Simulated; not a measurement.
# Ti2Rh: from a guess to a relaxed structure

Aim: relax a trial structure of Ti2Rh and see where it ends.

Method: DFT PBE, scalar-relativistic, plane waves, PAW.

1 further run of the same task is left out (it didn't finish).

## (1) The system as given

Symmetry: Fd-3m, No. 227, cubic system. Conventional cell: a = 7.261 Å, b = 7.261 Å, c = 7.261 Å, α = 90.00°, β = 90.00°, γ = 90.00°. Ti (site symmetry -3m) is surrounded by 6 Ti at 2.57 Å. Rh (site symmetry -43m) has 12 Ti at 3.01 Å and 4 Rh at 3.14 Å as nearest neighbours.

As a file:

```
CELL_PARAMETERS angstrom
0.00000 3.63052 3.63052
3.63052 0.00000 3.63052
3.63052 3.63052 0.00000
ATOMIC_POSITIONS crystal
Ti 0.12500 0.12500 0.12500
Ti 0.12500 0.12500 0.62500
Ti 0.12500 0.62500 0.12500
Ti 0.62500 0.12500 0.12500
Rh 0.75000 0.75000 0.75000
Rh 0.50000 0.50000 0.50000
```

A structure generator made this guess: random cell by space group and Wyckoff sites (Fd-3m, No. 227). Its size is a rough estimate.

## (2) A first look at the guess

The input, input.yaml:

```yaml
crystal:
  lattice:
    - [0.0, 3.6305209, 3.6305209]
    - [3.6305209, 0.0, 3.6305209]
    - [3.6305209, 3.6305209, 0.0]
  atoms:
    - { symbol: Ti, position: [0.125, 0.125, 0.125] }
    - { symbol: Ti, position: [0.125, 0.125, 0.625] }
    - { symbol: Ti, position: [0.125, 0.625, 0.125] }
    - { symbol: Ti, position: [0.625, 0.125, 0.125] }
    - { symbol: Rh, position: [0.75, 0.75, 0.75] }
    - { symbol: Rh, position: [0.5, 0.5, 0.5] }
basis:
  ecutwfc: 420
kpoints:
  mp_grid: { grid: [4, 4, 4] }
hamiltonian:
  xc: pbe
scf:
  occupations: { method: gaussian, width: 0.1 }
  lower_state_search: "off"
output:
  forces: true
  stress: true
  eigenvalues: true
```

The run is started by

```console
$ dft run input.yaml --threads 1 --pin off --max-ram 2560MiB --backend cpu --events-out ev --progress --plain --runs-dir out
```

Standard output, cut to the lines that bear on the results:

```text
[...]
SCF converged after 7 iterations
Free energy (F): -22804.551339 eV
[...]
E sigma→0 (E₀):  -22804.522287 eV
Entropy (-TS):   -0.058104 eV (-9.684 meV/atom)
Fermi energy:    15.543183 eV
[...]
--- Forces (eV/Å), atoms counted from 1 ---
  atom   1  Ti     0.00000000     0.00000000     0.00000000
  atom   2  Ti     0.00000000    -0.00000000    -0.00000000
  atom   3  Ti     0.00000000    -0.00000000     0.00000000
  atom   4  Ti     0.00000000     0.00000000     0.00000000
  atom   5  Rh    -0.00000000    -0.00000000     0.00000000
  atom   6  Rh    -0.00000000     0.00000000     0.00000000
[...]
--- Stress (GPa, compression-positive) ---
       -4.658584       0.000000       0.000000
        0.000000      -4.658584       0.000000
        0.000000      -0.000000      -4.658584
  P = ⅓ Tr σ = -4.6586 GPa (-46.586 kbar)
--- Band table (eV; the first three rows and the last of 8) ---
[...]
```

Wall time 2.6 s (1 thread of Arm Neoverse V2, shared host); peak memory 0.36 GiB.

Read-out: pressure -4.7 GPa, largest force 0.00 eV/Å, gap on this mesh none (metal). A cheap, loose relaxation comes first.

## (3) Rough relaxation on the coarse mesh

input.yaml: that of step 2 with these lines changed.

```diff
@@ -25 +25,6 @@
   eigenvalues: true
+relax:
+  adjacent_minimum: "off"
+  f_tol: 0.04
+  max_steps: 70
+  cell: { stress_tol: 0.4 }
```

The run is started by

```console
$ dft run input.yaml --threads 1 --pin off --max-ram 2560MiB --backend cpu --events-out ev --progress --plain --runs-dir out
```

Standard output:

```text
Warning: RAYON_NUM_THREADS=1 ignored (pool sized by the plan → 1); use --threads N
Engine: dft, aarch64-unknown-linux-gnu
Pseudopotentials: kind: paw
Pseudopotential: Ti, paw, valence charge 12, recommended cutoff 420 eV (normal), Ti.paw
Pseudopotential: Rh, paw, valence charge 17, recommended cutoff 420 eV (normal), Rh.paw
Functional definition: PBE
  parameter kappa = 0.804
  parameter beta = 0.06672455060314922
  exchange = pbe_x(kappa = kappa, mu = beta*pi^2/3)
  correlation = pbe_c(beta = beta)
Crystal: 6 atoms, lattice volume = 95.705 Å³
Basis set: ecut = 420 eV, 1893 PW (Γ), exchange–correlation on 72×72×72 points (8 copies of the dense FFT grid, shifted against one another)
Bands: 50, of which v1, the nominal top of the filled ones, is band 41 counted from 1 (40 counted from 0)
Symmetry: 48 space group operations
Space group: Fd-3m (ITA 227), of the structure as read, at distance tolerance 4.6e-5 Å
k-points: 8 of 64
Non-local potential: Ti, projectors of the file, l = 0: 3, l = 1: 2, l = 2: 3, l = 3: 1
Non-local potential: Rh, projectors of the file, l = 0: 3, l = 1: 2, l = 2: 2, l = 3: 1
PAW form: soft (Blöchl's): semilocal exchange-correlation on the pseudo side does not see the compensation charge
PAW one-centre angular grid: Ti, 590 points (default); XC on 64 Gauss nodes
PAW one-centre angular grid: Rh, 590 points (default); XC on 64 Gauss nodes
Initial density: superposition of atomic densities (neutral atoms: chi_scale 0, normalization atom), corrected by the library's trained network
Initial wavefunctions: pseudopotential atomic-orbital guess
Functional: x = pbe(κ = 0.804, μ = 0.2195149727645171), c = pbe(β = 0.06672455060314922)
SCF iter   1: F=—  HF=-22804.599512 eV  |F-HF|=—  |Δ(HF+E_count)|=         —  Δρ=1.17e-2  dr2=3.58e-1  ethr=1.77e-3  ⟨swp⟩=5.1  Hψ=1277  notcnv=0
preconditioner: auto → Kerker (q_TF=auto, 2.659 Å⁻¹)  [metal: Δε(μ)=0.053 eV  Ē_g=3.411 eV  σ=0.100 eV  W_gap=0.29  n_scr=26 (ndim 8)  ℏωp=22.1 eV  f_vac=0.000  D(μ)=10.31/eV (n_scr^D=136)]
SCF iter   2: F=—  HF=-22804.569421 eV  |F-HF|=—  |Δ(HF+E_count)|=   3.01e-2  Δρ=6.53e-3  dr2=1.16e-1  ethr=4.36e-4  ⟨swp⟩=1.0  Hψ=464  notcnv=0
SCF iter   3: F=—  HF=-22804.551262 eV  |F-HF|=—  |Δ(HF+E_count)|=   1.82e-2  Δρ=8.59e-4  dr2=5.77e-4  ethr=1.41e-4  ⟨swp⟩=2.0  Hψ=425  notcnv=0
SCF iter   4: F=—  HF=-22804.551350 eV  |F-HF|=—  |Δ(HF+E_count)|=   8.79e-5  Δρ=2.30e-4  dr2=4.21e-5  ethr=7.04e-7  ⟨swp⟩=2.0  Hψ=609  notcnv=0
SCF iter   5: F=—  HF=-22804.551339 eV  |F-HF|=—  |Δ(HF+E_count)|=   1.12e-5  Δρ=6.57e-5  dr2=3.90e-6  ethr=5.14e-8  ⟨swp⟩=1.5  Hψ=392  notcnv=0  defer=2
SCF iter   6: F=—  HF=-22804.551339 eV  |F-HF|=—  |Δ(HF+E_count)|=   3.32e-7  Δρ=1.69e-5  dr2=2.51e-7  ethr=4.75e-9  ⟨swp⟩=2.2  Hψ=559  notcnv=0  defer=2
SCF iter   7: F=-22804.551339 eV  HF=-22804.551339 eV  |F-HF|=2.20e-9  |Δ(HF+E_count)|=   3.25e-8  Δρ=3.87e-6  dr2=1.02e-8  ethr=1.22e-10  ⟨swp⟩=9.4  Hψ=1508  notcnv=0
SCF 1 converged in 7 iterations: F = -22804.551339 eV  dr2 = 1.02e-8
relax step   1: F+E_penalty+E_count = -22804.55133867 eV  Δ(F+E_penalty+E_count) = +0.000e0 eV  max|allowed force component| = 4.819e-19 eV/Å  Δτ_max = 0.0000 Å  P = -4.659 GPa  Ω = 95.705 Å³  (7 SCF iters, dr2 threshold 1.00e-7 eV, accepted)
Crystal: 6 atoms, lattice volume = 91.240 Å³
Basis set: ecut = 420 eV, 1807 PW (Γ), exchange–correlation on 72×72×72 points (8 copies of the dense FFT grid, shifted against one another)
Initial density: handed on by an earlier stage of this run
Initial wavefunctions: those handed on with the density
iter 1 solved again at ethr=3.02e-3 eV; its pass at ethr=3.10e-3 eV (dr2=2.47e0 eV) is discarded
SCF iter   1: F=—  HF=-22804.765163 eV  |F-HF|=—  |Δ(HF+E_count)|=         —  Δρ=3.46e-2  dr2=2.48e0  ethr=3.02e-3  ⟨swp⟩=1.1  Hψ=1698  notcnv=0
preconditioner: auto → Kerker (q_TF=auto, 2.680 Å⁻¹)  [metal: Δε(μ)=0.048 eV  Ē_g=3.413 eV  σ=0.100 eV  W_gap=0.27  n_scr=26 (ndim 8)  ℏωp=22.7 eV  f_vac=0.000  D(μ)=12.35/eV (n_scr^D=168)]
SCF iter   2: F=—  HF=-22804.643648 eV  |F-HF|=—  |Δ(HF+E_count)|=   1.22e-1  Δρ=1.57e-2  dr2=5.78e-1  ethr=3.02e-3  ⟨swp⟩=1.0  Hψ=400  notcnv=0
SCF iter   3: F=—  HF=-22804.603126 eV  |F-HF|=—  |Δ(HF+E_count)|=   4.05e-2  Δρ=2.58e-3  dr2=1.85e-2  ethr=7.05e-4  ⟨swp⟩=1.9  Hψ=438  notcnv=0
SCF iter   4: F=—  HF=-22804.601430 eV  |F-HF|=—  |Δ(HF+E_count)|=   1.70e-3  Δρ=4.29e-4  dr2=9.76e-5  ethr=2.26e-5  ⟨swp⟩=1.9  Hψ=478  notcnv=0  defer=1
SCF iter   5: F=—  HF=-22804.601460 eV  |F-HF|=—  |Δ(HF+E_count)|=   2.98e-5  Δρ=1.19e-4  dr2=1.85e-5  ethr=1.19e-7  ⟨swp⟩=2.0  Hψ=716  notcnv=0  defer=1
SCF iter   6: F=—  HF=-22804.601459 eV  |F-HF|=—  |Δ(HF+E_count)|=   1.66e-6  Δρ=2.48e-5  dr2=1.18e-6  ethr=2.25e-8  ⟨swp⟩=2.4  Hψ=589  notcnv=0  defer=1
SCF iter   7: F=-22804.601458 eV  HF=-22804.601458 eV  |F-HF|=6.82e-8  |Δ(HF+E_count)|=   1.15e-7  Δρ=7.26e-6  dr2=8.05e-8  ethr=7.32e-10  ⟨swp⟩=8.0  Hψ=1454  notcnv=0
SCF 2 converged in 7 iterations: F = -22804.601458 eV  dr2 = 8.05e-8
relax step   2: F+E_penalty+E_count = -22804.60145832 eV  Δ(F+E_penalty+E_count) = -5.012e-2 eV  max|allowed force component| = 1.484e-17 eV/Å  Δτ_max = 0.0000 Å  P = +1.435 GPa  Ω = 91.240 Å³  energy of the carried Pulay correction = +1.275e-3 eV  (7 SCF iters, dr2 threshold 6.00e-7 eV, accepted)
Crystal: 6 atoms, lattice volume = 92.254 Å³
iter 1 solved again at ethr=1.44e-4 eV; its pass at ethr=3.10e-3 eV (dr2=1.18e-1 eV) is discarded
SCF iter   1: F=—  HF=-22804.614304 eV  |F-HF|=—  |Δ(HF+E_count)|=         —  Δρ=7.62e-3  dr2=1.20e-1  ethr=1.44e-4  ⟨swp⟩=1.0  Hψ=1701  notcnv=0
preconditioner: auto → Kerker (q_TF=auto, 2.675 Å⁻¹)  [metal: Δε(μ)=0.073 eV  Ē_g=3.529 eV  σ=0.100 eV  W_gap=0.37  n_scr=26 (ndim 8)  ℏωp=22.5 eV  f_vac=0.000  D(μ)=9.74/eV (n_scr^D=136)]
SCF iter   2: F=—  HF=-22804.607336 eV  |F-HF|=—  |Δ(HF+E_count)|=   6.97e-3  Δρ=3.15e-3  dr2=2.49e-2  ethr=1.44e-4  ⟨swp⟩=1.0  Hψ=400  notcnv=0
SCF iter   3: F=—  HF=-22804.605399 eV  |F-HF|=—  |Δ(HF+E_count)|=   1.94e-3  Δρ=4.94e-4  dr2=6.00e-4  ethr=3.03e-5  ⟨swp⟩=1.1  Hψ=402  notcnv=0
SCF iter   4: F=—  HF=-22804.605323 eV  |F-HF|=—  |Δ(HF+E_count)|=   7.61e-5  Δρ=8.91e-5  dr2=8.56e-6  ethr=7.32e-7  ⟨swp⟩=2.1  Hψ=501  notcnv=0
SCF iter   5: F=—  HF=-22804.605331 eV  |F-HF|=—  |Δ(HF+E_count)|=   8.80e-6  Δρ=3.12e-5  dr2=9.96e-7  ethr=1.04e-8  ⟨swp⟩=2.0  Hψ=732  notcnv=0
SCF iter   6: F=-22804.605331 eV  HF=-22804.605331 eV  |F-HF|=3.27e-9  |Δ(HF+E_count)|=   1.15e-7  Δρ=4.64e-6  dr2=1.67e-8  ethr=7.32e-10  ⟨swp⟩=5.6  Hψ=1324  notcnv=0
SCF 3 converged in 6 iterations: F = -22804.605331 eV  dr2 = 1.67e-8
relax step   3: F+E_penalty+E_count = -22804.60533119 eV  Δ(F+E_penalty+E_count) = -3.873e-3 eV  max|allowed force component| = 9.107e-18 eV/Å  Δτ_max = 0.0000 Å  P = -0.100 GPa  Ω = 92.254 Å³  energy of the carried Pulay correction = +9.803e-4 eV  (6 SCF iters, dr2 threshold 6.00e-7 eV, accepted)
Initial wavefunctions: pseudopotential atomic-orbital guess (no wavefunctions were taken with the density)
iter 1 solved again at ethr=3.10e-7 eV; its pass at ethr=3.10e-3 eV (dr2=2.54e-4 eV) is discarded
SCF iter   1: F=—  HF=-22804.604169 eV  |F-HF|=—  |Δ(HF+E_count)|=         —  Δρ=7.40e-5  dr2=7.63e-7  ethr=3.10e-7  ⟨swp⟩=3.1  Hψ=2174  notcnv=0
preconditioner: auto → Kerker (q_TF=auto, 2.675 Å⁻¹)  [metal: Δε(μ)=0.076 eV  Ē_g=3.497 eV  σ=0.100 eV  W_gap=0.39  n_scr=26 (ndim 8)  ℏωp=22.5 eV  f_vac=0.000  D(μ)=9.91/eV (n_scr^D=136)]
SCF iter   2: F=—  HF=-22804.604171 eV  |F-HF|=—  |Δ(HF+E_count)|=   1.75e-6  Δρ=3.83e-5  dr2=2.11e-7  ethr=9.31e-10  ⟨swp⟩=2.0  Hψ=726  notcnv=0
SCF iter   3: F=—  HF=-22804.604171 eV  |F-HF|=—  |Δ(HF+E_count)|=   1.94e-7  Δρ=5.48e-6  dr2=6.12e-9  ethr=2.57e-10  ⟨swp⟩=2.0  Hψ=707  notcnv=0
iter 4 did not close the SCF: its close was put off for the readings that it lacked (scf_convergence_deferred on its scf_iter line)
SCF iter   4: F=-22804.604171 eV  HF=-22804.604171 eV  |F-HF|=1.53e-10  |Δ(HF+E_count)|=   6.32e-9  Δρ=8.51e-7  dr2=3.58e-10  ethr=7.47e-12  ⟨swp⟩=2.0  Hψ=733  notcnv=0
iter 5 did not close the SCF: its close was put off for the readings that it lacked (scf_convergence_deferred on its scf_iter line)
SCF iter   5: F=-22804.604171 eV  HF=-22804.604171 eV  |F-HF|=3.64e-12  |Δ(HF+E_count)|=  2.04e-10  Δρ=2.27e-7  dr2=3.50e-11  ethr=1.00e-12  ⟨swp⟩=1.0  Hψ=400  notcnv=0
SCF iter   6: F=-22804.604171 eV  HF=-22804.604171 eV  |F-HF|=7.28e-12  |Δ(HF+E_count)|=  1.46e-11  Δρ=4.25e-8  dr2=1.91e-12  ethr=1.00e-12  ⟨swp⟩=1.8  Hψ=891  notcnv=0
SCF 4 converged in 6 iterations: F = -22804.604171 eV  dr2 = 1.91e-12
relax step   4: F+E_penalty+E_count = -22804.60417082 eV  Δ(F+E_penalty+E_count) = +1.160e-3 eV  max|allowed force component| = 1.031e-17 eV/Å  Δτ_max = 0.0000 Å  P = -0.085 GPa  Ω = 92.254 Å³  stress off target by 8.52e-2 GPa  SCF on the basis re-selected at this cell (its energy is not comparable with the rows above)  (6 SCF iters)
basis re-selected at this cell: Δ(F+E_penalty+E_count) = +1.160e-3 eV, ΔP = +0.015 GPa vs the last step (what re-selecting the basis moved, of the pressure what is left beyond the Pulay correction that the steps carried, after the strain that the cell walked since its last selection, with what the two solves' SCF thresholds leave and, on support functions, any second-order correction that the steps lacked; it is no measure of the basis error at this ecutwfc). This SCF's stress stands 8.52e-2 GPa from its target on what of the cell is left free (relax.cell.stress_tol is 4.00e-1 GPa) and its largest allowed force component is 1.03e-17 eV/Å (relax.f_tol is 4.00e-2 eV/Å): within both
SCF converged after 6 iterations
Free energy (F): -22804.604171 eV
Harris-Foulkes:  -22804.604171 eV  (|F-HF|=7.28e-12)
Internal energy: -22804.554611 eV  (E = F + TS)
E sigma→0 (E₀):  -22804.579391 eV
Entropy (-TS):   -0.049560 eV (-8.260 meV/atom)
Fermi energy:    16.241791 eV
--- Per-component energies (eV) ---
  E_band       = -824.432869
  E_kinetic    = 2246.037335
  E_local      = -6610.258039  (includes V_loc(G=0)·N_el)
  E_nonlocal   = 744.425294
  E_hartree    = 2537.790573
  E_xc         = -835.893177
  E_vxc        = -1047.889078  (∫ρ·V_xc dr)
  E_paw        = -11367.959471  (= ΣΔE_a)
  E_vpaw       = -1232.331802  (= ΣTr[D̂ρ^β])
  E_aug_tail   = 0.002227  (compensation charges beyond the density's cutoff)
  E_ewald      = -9518.699352
  E_smearing   = -0.049560  (= −TS)
  E_closure    = -0.000000  (closes the sum)
  Σ components = -22804.604171   (vs F -22804.604171, Δ=0.00e0)
--- Forces (eV/Å), atoms counted from 1 ---
  atom   1  Ti     0.00000000    -0.00000000    -0.00000000
  atom   2  Ti     0.00000000    -0.00000000    -0.00000000
  atom   3  Ti     0.00000000    -0.00000000    -0.00000000
  atom   4  Ti     0.00000000    -0.00000000     0.00000000
  atom   5  Rh     0.00000000     0.00000000     0.00000000
  atom   6  Rh    -0.00000000    -0.00000000    -0.00000000
  max |Σ_I F_I| component: 5.78e-19 eV/Å
--- Stress (GPa, compression-positive) ---
       -0.085163      -0.000000      -0.000000
       -0.000000      -0.085163       0.000000
       -0.000000       0.000000      -0.085163
  P = ⅓ Tr σ = -0.0852 GPa (-0.852 kbar)
--- Band table (eV; the first three rows and the last of 8) ---
  k-point 0: bands = ["-61.7329", "-61.7226", "-40.1929", "-39.8182", "-39.8182", "-39.8182", "-29.6057", "-29.6057", "-29.6057", "-29.5625", "-29.5625", "-29.5625", "-17.5604", "-16.7161", "-16.7161", "-16.7161", "-16.4581", "-16.4581", "-15.8210", "-15.8210", "-15.8210", "-15.6244", "-15.6244", "-15.6244", "10.1348", "12.5591", "13.2369", "13.2369", "13.2369", "13.7902", "13.7902", "14.5166", "14.5166", "14.5166", "14.5986", "14.5986", "14.5986", "14.9302", "14.9302", "16.3154", "16.3154", "16.3154", "16.3412", "16.3412", "19.4265", "19.4265", "19.4265", "19.7248", "19.8153", "19.8153"]
  k-point 1: bands = ["-61.7318", "-61.7237", "-40.1550", "-39.8589", "-39.8184", "-39.8184", "-29.6080", "-29.6080", "-29.6042", "-29.5634", "-29.5603", "-29.5603", "-17.4060", "-16.6637", "-16.6511", "-16.6511", "-16.4097", "-16.4097", "-15.9215", "-15.9215", "-15.8637", "-15.8208", "-15.6471", "-15.6471", "10.7956", "12.8432", "13.1862", "13.1862", "13.3317", "13.7182", "14.0110", "14.0110", "14.2057", "14.2057", "14.9283", "14.9283", "14.9965", "15.3383", "15.3383", "16.2092", "16.2092", "16.2303", "16.6699", "16.6699", "18.1624", "18.8886", "18.8886", "19.1128", "19.3542", "19.3784"]
  k-point 2: bands = ["-61.7304", "-61.7252", "-40.1018", "-39.9148", "-39.8185", "-39.8185", "-29.6101", "-29.6101", "-29.6015", "-29.5654", "-29.5583", "-29.5583", "-17.2324", "-16.5999", "-16.5999", "-16.3797", "-16.3536", "-16.2191", "-16.2191", "-16.1609", "-16.1609", "-15.8207", "-15.6594", "-15.6594", "12.2118", "12.4290", "12.7550", "13.2761", "13.2761", "13.8544", "13.8544", "14.2500", "14.2920", "14.2920", "14.9971", "14.9971", "15.5560", "15.5883", "15.8106", "15.8106", "16.3068", "16.3068", "16.7519", "17.5284", "17.5284", "17.7311", "17.7311", "17.9168", "19.0293", "19.0293"]
  k-point 7: bands = ["-61.7278", "-61.7278", "-40.0090", "-40.0090", "-39.8189", "-39.8189", "-29.6132", "-29.6132", "-29.5841", "-29.5841", "-29.5543", "-29.5543", "-16.8535", "-16.8535", "-16.4849", "-16.4849", "-16.2476", "-16.2476", "-16.2278", "-16.2278", "-15.9596", "-15.9596", "-15.7763", "-15.7763", "12.8644", "12.8644", "12.9105", "12.9105", "13.8902", "13.8902", "13.8911", "13.8911", "14.7508", "14.7508", "14.9279", "14.9279", "15.2182", "15.2182", "15.9043", "15.9043", "16.0491", "16.0491", "17.1555", "17.1555", "17.3006", "17.3006", "18.1681", "18.1681", "18.4030", "18.4030"]
--- Relaxed structure (3 steps of the walk, 3 accepted, 1 SCFs on fresh bases) ---
  F+E_penalty+E_count = -22804.60417082 eV   max|allowed force component| = 1.031e-17 eV/Å   (the final SCF, on the basis selected at the relaxed cell)
  cell:  # Å, volume = 92.2537 Å³
    - [-3.343837896587731e-35, 3.586338103370012, 3.586338103370012]
    - [3.586338103370012, -2.4839938660366006e-34, 3.586338103370012]
    - [3.586338103370012, 3.586338103370012, -2.054071850761035e-34]
  atoms:
    - { symbol: Ti, position: [0.125, 0.125, 0.125] }
    - { symbol: Ti, position: [0.125, 0.125, 0.625] }
    - { symbol: Ti, position: [0.125, 0.625, 0.125] }
    - { symbol: Ti, position: [0.625, 0.125, 0.125] }
    - { symbol: Rh, position: [0.75, 0.75, 0.75] }
    - { symbol: Rh, position: [0.5, 0.5, 0.5] }
```

It took 11 s on 1 thread of Arm Neoverse V2, shared host; peak memory 0.38 GiB.

Relaxation path:

| step | energy from step 1 (eV/cell) | largest force component (eV/Å) | pressure (GPa) | volume (Å³) |
| --- | --- | --- | --- | --- |
| 1 | 0.0000 | 0.0000 | -4.66 | 95.71 |
| 2 | -0.0501 | 0.0000 | 1.43 | 91.24 |
| 3 | -0.0540 | 0.0000 | -0.10 | 92.25 |
| 4 | -0.0528 | 0.0000 | -0.09 | 92.25 |

Step 1 is the start. Step 4 repeats the geometry before it on a plane-wave basis chosen anew for that cell, so its energy need not be comparable with the rows above.

Lengths and angles in the start's conventional setting:

|  | before | after | change |
| --- | --- | --- | --- |
| a (Å) | 7.261 | 7.173 | -1.2 % |
| b (Å) | 7.261 | 7.173 | -1.2 % |
| c (Å) | 7.261 | 7.173 | -1.2 % |
| volume (Å³/atom) | 15.95 | 15.38 | -3.6 % |
| shortest distance (Å) | 2.567 | 2.536 | -1.2 % |
| space group (0.01 Å) | Fd-3m | Fd-3m | same |

Forces and stress were held to the start's 48 operations: a distortion of lower symmetry was not tested.

## (4) Spin check on a coarse mesh

The input, input.yaml:

```yaml
crystal:
  lattice:
    - [0.0, 3.5863381034, 3.5863381034]
    - [3.5863381034, 0.0, 3.5863381034]
    - [3.5863381034, 3.5863381034, 0.0]
  atoms:
    - { symbol: Ti, position: [0.625, 0.625, 0.625], spin: 1.0 }
    - { symbol: Ti, position: [0.625, 0.625, 0.125], spin: 1.0 }
    - { symbol: Ti, position: [0.625, 0.125, 0.625], spin: 1.0 }
    - { symbol: Ti, position: [0.125, 0.625, 0.625], spin: 1.0 }
    - { symbol: Rh, position: [0.25, 0.25, 0.25], spin: 1.0 }
    - { symbol: Rh, position: [0.0, 0.0, 0.0], spin: 1.0 }
basis:
  ecutwfc: 420
kpoints:
  mp_grid: { grid: [4, 4, 4] }
hamiltonian:
  xc: pbe
scf:
  occupations: { method: gaussian, width: 0.1 }
  lower_state_search: "off"
output:
  forces: true
  stress: true
  eigenvalues: true
  populations: true
magnetization:
  spin_polarized: true
```

The run is started by

```console
$ dft run input.yaml --threads 1 --pin off --max-ram 2560MiB --backend cpu --events-out ev --progress --plain --runs-dir out
```

Standard output, cut to the lines that bear on the results:

```text
[...]
SCF converged after 20 iterations
Magnetization: 0.5303 μB (41.2651 up, 40.7349 down)
Absolute magnetization: 0.5384 μB (∫|ρ↑−ρ↓|, with the PAW one-centre terms)
Spin contamination: 0.0134 ħ² per cell (⟨S²⟩ above its minimum at these occupations)
Per-site moments (μB) at R_I (Å): [(0.09499809888379794, 1.0460686469235099), (0.09499809888379811, 1.0460686469235099), (0.09499809888379798, 1.0460686469235099), (0.09499809888379816, 1.0460686469235099), (0.020364861519925264, 1.2266242168468), (0.02036486151992537, 1.2266242168468)]
Free energy (F): -22804.604781 eV
[...]
E sigma→0 (E₀):  -22804.580995 eV
Entropy (-TS):   -0.047573 eV (-7.929 meV/atom)
Fermi energy:    16.247530 eV
[...]
--- Forces (eV/Å), atoms counted from 1 ---
  atom   1  Ti     0.00000000    -0.00000000    -0.00000000
  atom   2  Ti     0.00000000    -0.00000000    -0.00000000
  atom   3  Ti     0.00000000    -0.00000000    -0.00000000
  atom   4  Ti     0.00000000    -0.00000000     0.00000000
  atom   5  Rh     0.00000000    -0.00000000     0.00000000
  atom   6  Rh     0.00000000     0.00000000    -0.00000000
[...]
--- Stress (GPa, compression-positive) ---
        0.023676       0.000000       0.000000
       -0.000000       0.023676       0.000000
       -0.000000      -0.000000       0.023676
  P = ⅓ Tr σ = 0.0237 GPa (0.237 kbar)
--- Band table (eV; the first three rows and the last of 16) ---
[...]
--- Löwdin populations: 6 sites ---
  site symbol       q [e]    m [muB]
     0     Ti     11.8180     0.1228
     1     Ti     11.8180     0.1228
     2     Ti     11.8180     0.1228
     3     Ti     11.8180     0.1228
     4     Rh     17.0614     0.0176
     5     Rh     17.0614     0.0176
  spilling = 0.007381 (of n_electrons = 82.000000)
```

It took 13 s on 1 thread of Arm Neoverse V2, shared host; peak memory 0.4 GiB.

Site by site:

```
atom  moment in the atom's sphere (μB)  Löwdin electrons
 Ti1                              0.09             11.82
 Ti2                              0.09             11.82
 Ti3                              0.09             11.82
 Ti4                              0.09             11.82
 Rh5                              0.02             17.06
 Rh6                              0.02             17.06
```

The Löwdin counts miss 0.61 of the 82 electrons, which the atomic orbitals do not span, so they are no charges.

The same cell is solved with trial moments on Rh and Ti. The largest site moment that stays is 0.09 μB and the cell's total 0.53 μB. The workflow keeps spin only above 0.25 μB on a site, so the next run goes without spin, although a moment survived, so a magnetic state may lie a little lower.

(Part 1 of 2 ends here.)
